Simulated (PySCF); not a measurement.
# [MnO4]-: singlet, from a tetrahedral start

Aim: relax [MnO4]- as a singlet from a tetrahedral start, check by its vibrations whether the end is a minimum, and collect its spectrum and constants.

Program: PySCF 2.14.0. Level of theory: PBE0, basis Mn def2-SVPD, O def2-SVPD, no relativity, density fitting. These are calculated values, not measurements.

## 1. The system as given

5 atoms, charge -1, spin multiplicity 1.

Bond lengths: Mn1–O2 1.620 Å, Mn1–O3 1.620 Å, Mn1–O4 1.620 Å, Mn1–O5 1.620 Å. Angles: O2–Mn1–O3 109.5°, O2–Mn1–O4 109.5°, O2–Mn1–O5 109.5°, O3–Mn1–O4 109.5°, O3–Mn1–O5 109.5°, O4–Mn1–O5 109.5°.

Coordinates in bohr (charge -1 multiplicity 1):
```
Mn    0.0000    0.0000    0.0000
O     2.4997    0.0000    1.7673
O    -2.4997    0.0000    1.7673
O     0.0000    2.4997   -1.7673
O     0.0000   -2.4997   -1.7673
```

## 2. First SCF at the start

One driver script runs all steps and calls PySCF; scf.py shows how it sets up the SCF of each step. The optimiser is the driver's own. After this first run the driver tries any further starts and a stability analysis.

scf.py reads:

```python
from pyscf import gto, scf, dft
mol = gto.M(atom='''
Mn     0.000000     0.000000     0.000000
O      1.322800     0.000000     0.935200
O     -1.322800     0.000000     0.935200
O      0.000000     1.322800    -0.935200
O     -0.000000    -1.322800    -0.935200''',
    basis={'Mn': 'def2-SVPD', 'O': 'def2-SVPD'},
    charge=-1, spin=0)
mf = dft.RKS(mol, xc='PBE0')
mf.grids.atom_grid = (50, 194)
aux = {'Mn': 'def2-universal-JKFIT', 'O': 'def2-universal-JKFIT'}
mf = mf.density_fit(auxbasis=aux)
mf.conv_tol = 1e-08
mf.diis_space = 10
mf.max_cycle = 60
mf.init_guess = 'minao'
mf.verbose = 4
mf.kernel()
```

The run is started by

```bash
OMP_NUM_THREADS=2 python axn.py task.json out
```

The runs that follow: Relaxing the singlet from the tetrahedral start; Frequencies.

Before running it: what results should come out? Wanted: minimum; geometry; wavenumbers; dipole moment; highest occupied, lowest empty level; polar-tensor charge of Mn1; zero-point energy.

**Answer**, as computed:

| quantity | value |
| --- | --- |
| minimum | singlet, Td |
| geometry | Mn–O 1.581 Å (×4); O–Mn–O 109.5° (×6) |
| wavenumbers (cm⁻¹) | 385 (e), 434 (t2), 961 (a1), 1008 (t2) |
| dipole moment (centre of mass) | 0.00 D |
| highest occupied, lowest empty level | -3.27, 1.32 eV |
| polar-tensor charge of Mn1 | +1.84 e |
| zero-point energy | 36.2 kJ/mol |
| entropy at 298.15 K | 275.3 J/(mol K) |

The tetrahedral start keeps its Td symmetry and ends in a minimum. In the infrared the band at 1008 cm⁻¹ (t2, stretch) leads. Only this shape and spin were tried, so other structures or states may lie lower.

Timing: 4 of the runs behind this (PySCF; inputs of 5 atoms) took 1.2 to 39 s of wall time each, on 2 threads of Arm Neoverse V1. The hosts were shared with other jobs.
